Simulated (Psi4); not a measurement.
**InSiH4F (SMILES [F][InH][SiH3]): DSD-PBEP86/def2-SVP (core potential, density fitting for correlation)**

What is the vertical ionisation energy of InSiH4F at DSD-PBEP86/def2-SVP (core potential, density fitting for correlation)? Input form: a Python script.

Program for the calculation: Psi4 1.11.

2 further runs of the same task are left out: 2 set aside as unsound or not needed. Runs told in other sessions of the task aren't counted.

### Step 1. The structure to begin with

InSiH4F has 7 atoms, charge 0, and is taken as a singlet. As SMILES, `[F][InH][SiH3]`. The shape is that of a PBE0-D4/def2-TZVP optimisation.

Bond lengths: F1–In2 1.968 Å, In2–Si3 2.558 Å, In2–H4 1.714 Å, Si3–H5 1.486 Å, Si3–H6 1.486 Å, Si3–H7 1.487 Å. Angles: F1–In2–Si3 109.2°, F1–In2–H4 109.4°, Si3–In2–H4 141.4°, In2–Si3–H5 109.2°, In2–Si3–H6 109.1°, In2–Si3–H7 111.4°, H5–Si3–H6 109.2°, H5–Si3–H7 109.0°, H6–Si3–H7 109.0°.

### Step 2. The energy at DSD-PBEP86/def2-SVP (core potential, density fitting for correlation)

run.py reads:

```python
import psi4

psi4.set_memory(2200000000)
psi4.set_num_threads(1)
psi4.set_output_file('run.log', False)

m = psi4.geometry("""
F     -0.196000    -2.340000     1.298800
In    -0.756000    -1.164900    -0.176800
Si     0.528000     1.043100    -0.028600
H     -1.937800    -1.965900    -1.125300
H      1.986000     0.765900    -0.108800
H      0.226000     1.696000     1.272200
H      0.149800     1.965800    -1.131400
symmetry c1
""")

options = {'basis': 'def2-SVP', 'reference': 'rks', 'puream': True, 'e_convergence': 1e-09, 'd_convergence': 1e-08, 'scf_type': 'pk', 'dft_radial_points': 99, 'dft_spherical_points': 590, 'num_frozen_docc': 10}
psi4.set_options(options)

e_tot = psi4.energy("dsd-pbep86")
print(f'total energy {e_tot:.8f} hartree = {e_tot * 27.211386:.5f} eV')
```

Command:

```bash
python run.py
```

run.log:

```text
[...]
    !!!  WARNING: ECP capability is in beta. Please check occupations closely.  !!!
[...]
  Running in c1 symmetry.
[...]
  Nuclear repulsion =  168.681564706163954
[...]
  Multiplicity = 1
[...]
  Nalpha       = 24
  Nbeta        = 24
[...]
    Number of basis functions: 78
[...]
   @RKS iter   1:  -580.48591235862443   -1.57029e+00   6.05994e-03 DIIS/ADIIS
[...]
   @RKS iter  11:  -580.58145395304405   -1.36424e-12   1.93708e-09 DIIS
[...]
    Orbital Energies [Eh]
    ---------------------
    Doubly Occupied:
       1A    -67.838416     2A    -25.622798     3A     -5.849584
       4A     -5.158097     5A     -4.043344     6A     -4.042890
       7A     -4.042863     8A     -3.471716     9A     -3.462273
      10A     -3.461388    11A     -1.299893    12A     -0.963982
      13A     -0.959955    14A     -0.957816    15A     -0.953683
      16A     -0.951270    17A     -0.673154    18A     -0.534037
      19A     -0.478104    20A     -0.471524    21A     -0.454966
      22A     -0.454684    23A     -0.430968    24A     -0.351423
[...]
  @RKS Final Energy:  -580.58145395304405
   => Energetics <=
    Nuclear Repulsion Energy =            168.6815647061639538
    One-Electron Energy =               -1214.6241337793187540
    Two-Electron Energy =                 479.5632173244342766
    DFT Exchange-Correlation Energy =     -14.2021022043235412
    Empirical Dispersion Energy =           0.0000000000000000
    VV10 Nonlocal Energy =                  0.0000000000000000
    Total Energy =                       -580.5814539530440470
[...]
 Multipole Moments:
 ------------------------------------------------------------------------------------
     Multipole            Electronic (a.u.)      Nuclear  (a.u.)        Total (a.u.)
 ------------------------------------------------------------------------------------
 L = 1.  Multiply by 2.5417464519 to convert [e a0] to [Debye]
 Dipole X            :        -22.9166663           22.6537000           -0.2629663
 Dipole Y            :        -25.5015882           26.3961768            0.8945886
 Dipole Z            :        -11.8262258           10.9066176           -0.9196082
 Magnitude           :                                                    1.3096257
[...]
```

Standard output:

```text
total energy -580.78460256 hartree = -15803.95400 eV
```

It took 7.5 s on 1 thread of Intel Xeon 6975P-C (Granite Rapids), shared host; peak memory 0.95 GiB.

### Step 3. The doublet cation

fh4insi.xyz reads:

```xyz
7
FH4InSi
F     -0.196000    -2.340000     1.298800
In    -0.756000    -1.164900    -0.176800
Si     0.528000     1.043100    -0.028600
H     -1.937800    -1.965900    -1.125300
H      1.986000     0.765900    -0.108800
H      0.226000     1.696000     1.272200
H      0.149800     1.965800    -1.131400
```

job.py reads:

```python
import psi4

psi4.set_memory('2200 MB')
psi4.set_num_threads(1)
psi4.core.set_output_file('psi4.out', False)

with open('fh4insi.xyz') as f:
    atoms = ''.join(f.readlines()[2:])
mol = psi4.geometry('1 2\n' + atoms + 'symmetry c1\nno_reorient\nno_com')

options = {'basis': 'def2-SVP', 'reference': 'uks', 'puream': True, 'e_convergence': 1e-09, 'd_convergence': 1e-08, 'scf_type': 'pk', 'dft_radial_points': 99, 'dft_spherical_points': 590, 'num_frozen_docc': 10, 'maxiter': 100}
psi4.set_options(options)

e, wfn = psi4.energy("dsd-pbep86", molecule=mol, return_wfn=True)
print('E =', round(e, 9))
for k, v in sorted(psi4.core.scalar_variables().items()):
    print(f'{k:45s} {v:18.10f}')
```

Command:

```bash
python job.py
```

psi4.out:

```text
[...]
    !!!  WARNING: ECP capability is in beta. Please check occupations closely.  !!!
[...]
  Running in c1 symmetry.
[...]
  Nuclear repulsion =  168.681564706163954
[...]
  Multiplicity = 2
[...]
  Nalpha       = 24
  Nbeta        = 23
[...]
    Number of basis functions: 78
[...]
   @UKS iter   1:  -580.11612045286688   -1.22229e+00   5.87485e-03 DIIS/ADIIS
[...]
   @UKS iter  16:  -580.21906498986345   -4.66116e-12   4.76760e-09 DIIS
[...]
   @S^2 Observed:                7.869990258E-01
[...]
    Orbital Energies [Eh]
    ---------------------
    Alpha Occupied:
       1A    -68.080142     2A    -25.833921     3A     -6.092873
       4A     -5.407098     5A     -4.292182     6A     -4.283393
       7A     -4.283348     8A     -3.717728     9A     -3.716786
      10A     -3.708223    11A     -1.505936    12A     -1.218061
      13A     -1.209276    14A     -1.206642    15A     -1.201738
      16A     -1.196353    17A     -0.912374    18A     -0.763733
      19A     -0.693670    20A     -0.674391    21A     -0.669446
      22A     -0.667752    23A     -0.657219    24A     -0.623109
    Alpha Virtual:
      25A     -0.218268    26A     -0.173716    27A     -0.148109
[...]
  @UKS Final Energy:  -580.21906498986345
   => Energetics <=
    Nuclear Repulsion Energy =            168.6815647061639538
    One-Electron Energy =               -1203.4386798508069205
    Two-Electron Energy =                 468.6474884013690030
    DFT Exchange-Correlation Energy =     -14.1094382465894110
    Empirical Dispersion Energy =           0.0000000000000000
    VV10 Nonlocal Energy =                  0.0000000000000000
    Total Energy =                       -580.2190649898634547
  UHF NO Occupations:
  HONO-2 :   22  A 1.9992292
  HONO-1 :   23  A 1.9828376
[...]
 Multipole Moments:
 ------------------------------------------------------------------------------------
     Multipole            Electronic (a.u.)      Nuclear  (a.u.)        Total (a.u.)
 ------------------------------------------------------------------------------------
 L = 1.  Multiply by 2.5417464519 to convert [e a0] to [Debye]
 Dipole X            :         17.7493605          -18.5646695           -0.8153090
 Dipole Y            :         54.1868981          -53.7772592            0.4096390
 Dipole Z            :        -13.5410186           12.2505276           -1.2904911
 Magnitude           :                                                    1.5804746
[...]
```

The script printed:

```text
E = -580.416555868
CURRENT ENERGY                                   -580.4165558679
CURRENT REFERENCE ENERGY                         -580.2190649899
DD SOLVATION ENERGY                                 0.0000000000
DFT FUNCTIONAL TOTAL ENERGY                      -580.2190649899
DFT TOTAL ENERGY                                 -580.4165558679
DFT VV10 ENERGY                                     0.0000000000
DFT XC ENERGY                                     -14.1094382466
DOUBLE-HYBRID CORRECTION ENERGY                    -0.1974908781
DSD-PBEP86 DOUBLE-HYBRID CORRECTION ENERGY         -0.1974908781
DSD-PBEP86 TOTAL ENERGY                          -580.4165558679
GRID ELECTRONS ALPHA                               23.9999935737
GRID ELECTRONS BETA                                22.9999937727
GRID ELECTRONS TOTAL                               46.9999873464
NUCLEAR REPULSION ENERGY                          168.6815647062
ONE-ELECTRON ENERGY                             -1203.4386798508
PCM POLARIZATION ENERGY                             0.0000000000
PE ENERGY                                           0.0000000000
SCF ITERATION ENERGY                             -580.2190649899
SCF ITERATIONS                                     16.0000000000
SCF TOTAL ENERGY                                 -580.2190649899
TWO-ELECTRON ENERGY                               468.6474884014
XC GRID RADIAL POINTS                              99.0000000000
XC GRID SPHERICAL POINTS                          590.0000000000
XC GRID TOTAL POINTS                           390113.0000000000
```

It took 13 s on 1 thread of Intel Xeon 6975P-C (Granite Rapids), shared host; peak memory 0.95 GiB.

### Step 4. Outcome

Level: DSD-PBEP86/def2-SVP (core potential, density fitting for correlation), 10 core orbitals frozen.

| quantity | value |
| --- | --- |
| singlet InSiH4F: total energy | -580.78460 Eh |
| singlet InSiH4F: HOMO energy (SCF part's orbitals) | -9.56 eV |
| singlet InSiH4F: LUMO energy (SCF part's orbitals) | -0.44 eV |
| singlet InSiH4F: HOMO–LUMO gap (SCF part's orbitals) | 9.12 eV |
| doublet cation: total energy | -580.41656 Eh |
| doublet cation: HOMO energy (SCF part's orbitals) (highest over α and β) | -16.83 eV |
| doublet cation: LUMO energy (SCF part's orbitals) (lowest over α and β) | -10.14 eV |
| doublet cation: ⟨S²⟩ | 0.787 |
| vertical ionisation energy (to the doublet cation) | 10.015 eV |

Removing an electron at fixed nuclei costs 10.02 eV (966 kJ/mol). −ε(HOMO) before ionisation, 9.56 eV, is 0.45 eV below this ionisation energy. With no_com the log's rotational constants are taken about the origin, not the centre of mass, so they aren't the molecule's.
